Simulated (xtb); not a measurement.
# C3H2F4 (SMILES F/C=C\C(F)(F)F): a chain of runs

Wanted: a geometry optimisation (GFN1-xTB), then vibrational wavenumbers, then vibrational wavenumbers, then the harmonic vibrations of C3H2F4. 

The results are computed with xtb 6.7.1 later snapshot.

## (1) The molecule

The species is C3H2F4 (9 atoms), meant as a singlet with charge 0. SMILES: `F/C=C\C(F)(F)F`. The shape is that of a GFN2-xTB optimisation. The run starts from this shape.

Bond lengths: F1–C2 1.323 Å, C2–C3 1.322 Å, C3–C4 1.499 Å, C4–F5 1.346 Å, C4–F6 1.346 Å, C4–F7 1.331 Å, C2–H8 1.082 Å, C3–H9 1.077 Å. Some angles: F1–C2–C3 124.2°, C2–C3–C4 125.9°, C3–C4–F5 110.9°, C3–C4–F6 110.9°, C3–C4–F7 114.9°, F5–C4–F6 106.0°, F5–C4–F7 106.9°, F6–C4–F7 106.8°, F1–C2–H8 112.3°, C3–C2–H8 123.5°.

## (2) A structure relaxation at GFN1-xTB (run 1)

File coord:

```
$coord
      2.536125842815     -3.035126923284     -0.255982300842  f
      0.815038877551     -2.176227502380      1.339702438792  c
     -0.545204884216     -0.113818204486      0.963722529037  c
     -0.388943430970      1.591565136682     -1.293706504919  c
     -2.627796457121      1.717761047285     -2.494854224253  f
      0.165426624950      3.973697197602     -0.593468489439  f
      1.323091746157      0.920523389828     -3.009823490475  f
      0.640862820644     -3.355662268543      2.999807942015  h
     -1.918620037071      0.477307024558      2.344602100084  h
$end
```

Command:

```bash
$ xtb coord --gfn 1 -o vtight --uhf 0 -P 1 > xtb.out
```

Output:

```text
* xtb version 6.7.1
[...]
          :  # basis functions                  32          :
[...]
          :  # electrons                        42          :
[...]
          :  Hamiltonian                  GFN1-xTB          :
[...]
          :  net charge                          0          :
          :  unpaired electrons                  0          :
[...]
   *** convergence criteria satisfied after 10 iterations ***
[...]
   *** GEOMETRY OPTIMIZATION CONVERGED AFTER 7 ITERATIONS ***
[...]
   *** convergence criteria satisfied after 3 iterations ***
[...]
         ::                     SUMMARY                     ::
         :::::::::::::::::::::::::::::::::::::::::::::::::::::
         :: total energy             -27.967584536916 Eh    ::
         :: gradient norm              0.000040813814 Eh/a0 ::
         :: HOMO-LUMO gap              5.274333369127 eV    ::
         ::.................................................::
         :: SCC energy               -28.103006334075 Eh    ::
         :: -> electrostatic           0.076958779483 Eh    ::
         :: repulsion energy           0.137776936737 Eh    ::
         :: dispersion energy         -0.002355139578 Eh    ::
         :: halogen bond corr.         0.000000000000 Eh    ::
         :: add. restraining           0.000000000000 Eh    ::
         :: total charge               0.000000000000 e     ::
         :::::::::::::::::::::::::::::::::::::::::::::::::::::
[...]
        21        2.0000           -0.4924045             -13.3990 (HOMO)
        22                         -0.2985763              -8.1247 (LUMO)
[...]
          | TOTAL ENERGY              -27.967584536916 Eh   |
          | GRADIENT NORM               0.000040813814 Eh/α |
          | HOMO-LUMO GAP               5.274333369127 eV   |
           -------------------------------------------------
[...]
```

Standard error:

```text
normal termination of xtb
```

Run time: 0.062 s. Hardware: 1 thread of Arm Neoverse V1, shared host.

Step by step:

```
step  energy from the first frame kept (eV)
   0                                 0.0000
   1                                -0.0068
   2                                -0.0079
   3                                -0.0080
   4                                -0.0080
   5                                -0.0080
   6                                -0.0080
```

After the run. Bond lengths: F1–C2 1.317 Å, C2–C3 1.323 Å, C3–C4 1.499 Å, C4–F5 1.342 Å, C4–F6 1.342 Å, C4–F7 1.328 Å, C2–H8 1.085 Å, C3–H9 1.082 Å. Some angles: F1–C2–C3 123.2°, C2–C3–C4 126.3°, C3–C4–F5 110.3°, C3–C4–F6 110.3°, C3–C4–F7 113.9°, F5–C4–F6 106.8°, F5–C4–F7 107.6°, F6–C4–F7 107.6°, F1–C2–H8 112.1°, C3–C2–H8 124.7°.

## (3) Vibrational wavenumbers at GFN1-xTB (run 2)

File struc.tmol:

```
$coord
      2.517152992524     -3.004135414840     -0.265430931465  f
      0.808424836115     -2.169859125340      1.341365397782  c
     -0.543976562235     -0.104634135521      0.951684973623  c
     -0.387261574720      1.599690959018     -1.304818094532  c
     -2.627305128328      1.703115669819     -2.488145696511  f
      0.169527330640      3.965363505392     -0.582659256006  f
      1.331595513718      0.896013641991     -2.992400215606  f
      0.653202732238     -3.370232056964      2.997105633656  h
     -1.921397934474      0.484695853705      2.343298189058  h
$end
```

Command:

```bash
$ xtb struc.tmol --gfn 1 --hess --parallel 1 > run.log 2> xtb.err
```

Output:

```text
* xtb version 6.7.1
[...]
          :  # basis functions                  32          :
[...]
          :  # electrons                        42          :
[...]
          :  Hamiltonian                  GFN1-xTB          :
[...]
          :  net charge                          0          :
          :  unpaired electrons                  0          :
[...]
   *** convergence criteria satisfied after 10 iterations ***
[...]
         ::                     SUMMARY                     ::
         :::::::::::::::::::::::::::::::::::::::::::::::::::::
         :: total energy             -27.967584536802 Eh    ::
         :: gradient norm              0.000042693285 Eh/a0 ::
         :: HOMO-LUMO gap              5.274280445931 eV    ::
         ::.................................................::
         :: SCC energy               -28.103005560320 Eh    ::
         :: -> electrostatic           0.076959291263 Eh    ::
         :: repulsion energy           0.137776163028 Eh    ::
         :: dispersion energy         -0.002355139510 Eh    ::
         :: halogen bond corr.         0.000000000000 Eh    ::
         :: add. restraining           0.000000000000 Eh    ::
         :: total charge              -0.000000000000 e     ::
         :::::::::::::::::::::::::::::::::::::::::::::::::::::
[...]
        21        2.0000           -0.4924041             -13.3990 (HOMO)
        22                         -0.2985779              -8.1247 (LUMO)
[...]
          | TOTAL ENERGY              -27.967584536804 Eh   |
          | TOTAL ENTHALPY            -27.912608177030 Eh   |
          | TOTAL FREE ENERGY         -27.951651121714 Eh   |
          | GRADIENT NORM               0.000042738345 Eh/α |
[...]
```

Standard error:

```text
normal termination of xtb
```

It also wrote vibspectrum:

```text
$vibrational spectrum
#  mode     symmetry     wave number   IR intensity    selection rules
#                         cm**(-1)      (km*mol⁻¹)        IR
     1                      -0.00         0.00000          -
     2                      -0.00         0.00000          -
     3                       0.00         0.00000          -
     4                       0.00         0.00000          -
     5                       0.00         0.00000          -
     6                       0.00         0.00000          -
     7        a            -14.31         3.36129         YES
     8        a            156.30         0.62876         YES
     9        a            224.50         5.19620         YES
    10        a            293.11         0.00342         NO
    11        a            433.05         0.14520         YES
    12        a            481.85        13.52492         YES
    13        a            513.80        45.07434         YES
    14        a            561.74         9.88474         YES
    15        a            715.76         3.23609         YES
    16        a            767.08        15.08343         YES
    17        a            832.34         3.38584         YES
    18        a            857.27         5.20151         YES
    19        a           1024.92         5.65018         YES
    20        a           1077.79       403.39041         YES
    21        a           1109.94       392.57525         YES
    22        a           1203.98       138.32840         YES
    23        a           1210.46       115.30530         YES
    24        a           1336.71        83.20789         YES
    25        a           1729.14       177.78822         YES
    26        a           3095.23         8.60328         YES
    27        a           3137.74         1.70701         YES
$end
```

It took 0.28 s on 1 thread of Arm Neoverse V1, shared host.

## (4) The harmonic vibrations at GFN1-xTB (H8, H9 given mass 2.0141 u) (run 3)

File .CHRG:

```
0
```

File .UHF:

```
0
```

File xcontrol:

```
$hess
   isotope: 8,2.0141
   isotope: 9,2.0141
$end
```

struc.tmol is that of step 3.

Command:

```bash
$ xtb struc.tmol -I xcontrol --gfn 1 --hess | tee run.log
```

Output:

```text
* xtb version 6.7.1
[...]
          :  # basis functions                  32          :
[...]
          :  # electrons                        42          :
[...]
          :  Hamiltonian                  GFN1-xTB          :
[...]
          :  net charge                          0          :
          :  unpaired electrons                  0          :
[...]
   *** convergence criteria satisfied after 10 iterations ***
[...]
         ::                     SUMMARY                     ::
         :::::::::::::::::::::::::::::::::::::::::::::::::::::
         :: total energy             -27.967584536802 Eh    ::
         :: gradient norm              0.000042693285 Eh/a0 ::
         :: HOMO-LUMO gap              5.274280445931 eV    ::
         ::.................................................::
         :: SCC energy               -28.103005560320 Eh    ::
         :: -> electrostatic           0.076959291263 Eh    ::
         :: repulsion energy           0.137776163028 Eh    ::
         :: dispersion energy         -0.002355139510 Eh    ::
         :: halogen bond corr.         0.000000000000 Eh    ::
         :: add. restraining           0.000000000000 Eh    ::
         :: total charge              -0.000000000000 e     ::
         :::::::::::::::::::::::::::::::::::::::::::::::::::::
[...]
        21        2.0000           -0.4924041             -13.3990 (HOMO)
        22                         -0.2985779              -8.1247 (LUMO)
[...]
          | TOTAL ENERGY              -27.967584536804 Eh   |
          | TOTAL ENTHALPY            -27.918562726914 Eh   |
          | TOTAL FREE ENERGY         -27.958152986171 Eh   |
          | GRADIENT NORM               0.000042738345 Eh/α |
[...]
```

Standard error:

```text
normal termination of xtb
```

It also wrote vibspectrum:

```text
$vibrational spectrum
#  mode     symmetry     wave number   IR intensity    selection rules
#                         cm**(-1)      (km*mol⁻¹)        IR
     1                      -0.00         0.00000          -
     2                      -0.00         0.00000          -
     3                      -0.00         0.00000          -
     4                      -0.00         0.00000          -
     5                      -0.00         0.00000          -
     6                       0.00         0.00000          -
     7        a            -13.96         2.82648         YES
     8        a            155.20         0.63250         YES
     9        a            207.49         3.48589         YES
    10        a            290.89         0.00927         NO
    11        a            417.54         0.10832         YES
    12        a            479.10        13.17937         YES
    13        a            497.00        40.37606         YES
    14        a            519.45         3.39016         YES
    15        a            636.13        12.38812         YES
    16        a            677.72         6.91656         YES
    17        a            702.72         3.02400         YES
    18        a            777.49         0.15244         YES
    19        a            814.97         4.66870         YES
    20        a            944.66        18.11206         YES
    21        a           1075.89       397.82462         YES
    22        a           1104.60       378.62892         YES
    23        a           1145.92        81.97480         YES
    24        a           1273.53       246.11624         YES
    25        a           1699.87       179.18967         YES
    26        a           2276.08         9.22189         YES
    27        a           2322.22         5.79940         YES
$end
```

Wall time 0.28 s (1 thread of Arm Neoverse V1, shared host).

## (5) The harmonic vibrations at GFN1-xTB (H8 given mass 2.0141 u) (run 4)

File input.inp:

```
$hess
   modify mass: 8,2.0141
$end
```

File coord:

```
$coord
      2.517152992524     -3.004135414840     -0.265430931465  f
      0.808424836115     -2.169859125340      1.341365397782  c
     -0.543976562235     -0.104634135521      0.951684973623  c
     -0.387261574720      1.599690959018     -1.304818094532  c
     -2.627305128328      1.703115669819     -2.488145696511  f
      0.169527330640      3.965363505392     -0.582659256006  f
      1.331595513718      0.896013641991     -2.992400215606  f
      0.653202732238     -3.370232056964      2.997105633656  h
     -1.921397934474      0.484695853705      2.343298189058  h
$end
```

Command:

```bash
$ xtb coord --gfn 1 -I input.inp --hess -c 0 | tee out.txt
```

Output:

```text
* xtb version 6.7.1
[...]
          :  # basis functions                  32          :
[...]
          :  # electrons                        42          :
[...]
          :  Hamiltonian                  GFN1-xTB          :
[...]
          :  net charge                          0          :
          :  unpaired electrons                  0          :
[...]
   *** convergence criteria satisfied after 10 iterations ***
[...]
         ::                     SUMMARY                     ::
         :::::::::::::::::::::::::::::::::::::::::::::::::::::
         :: total energy             -27.967584536802 Eh    ::
         :: gradient norm              0.000042693285 Eh/a0 ::
         :: HOMO-LUMO gap              5.274280445931 eV    ::
         ::.................................................::
         :: SCC energy               -28.103005560320 Eh    ::
         :: -> electrostatic           0.076959291263 Eh    ::
         :: repulsion energy           0.137776163028 Eh    ::
         :: dispersion energy         -0.002355139510 Eh    ::
         :: halogen bond corr.         0.000000000000 Eh    ::
         :: add. restraining           0.000000000000 Eh    ::
         :: total charge              -0.000000000000 e     ::
         :::::::::::::::::::::::::::::::::::::::::::::::::::::
[...]
        21        2.0000           -0.4924041             -13.3990 (HOMO)
        22                         -0.2985779              -8.1247 (LUMO)
[...]
          | TOTAL ENERGY              -27.967584536804 Eh   |
          | TOTAL ENTHALPY            -27.915620268206 Eh   |
          | TOTAL FREE ENERGY         -27.954934293571 Eh   |
          | GRADIENT NORM               0.000042738345 Eh/α |
[...]
```

Standard error:

```text
normal termination of xtb
```

Wall time 0.28 s (1 thread of Arm Neoverse V1, shared host).

## (6) Outcome

```
                                    quantity                 value
    run 1, GFN1-xTB: total energy at the end          -27.96758 Eh
              run 1, GFN1-xTB: dipole moment                3.70 D
                run 1, GFN1-xTB: HOMO energy             -13.40 eV
                run 1, GFN1-xTB: LUMO energy              -8.12 eV
              run 1, GFN1-xTB: HOMO–LUMO gap               5.27 eV
          run 1, GFN1-xTB: dispersion energy          -6.18 kJ/mol
 run 2, GFN1-xTB: lowest harmonic wavenumber  14i cm⁻¹ (imaginary)
run 2, GFN1-xTB: highest harmonic wavenumber             3138 cm⁻¹
run 3, GFN1-xTB: highest harmonic wavenumber             2322 cm⁻¹
run 4, GFN1-xTB: highest harmonic wavenumber             3137 cm⁻¹
```

What this shows: The optimisation (run 1, GFN1-xTB) took 7 steps and changed the energy by -0.008 eV. Mulliken charges (run 1, GFN1-xTB) run from -0.25 on F6 to +0.66 on C4. 1 mode is imaginary (lowest 14i cm⁻¹); so small a value may be numerical noise or a very soft motion. Mulliken charges (run 3, GFN1-xTB) run from -0.25 on F6 to +0.66 on C4.
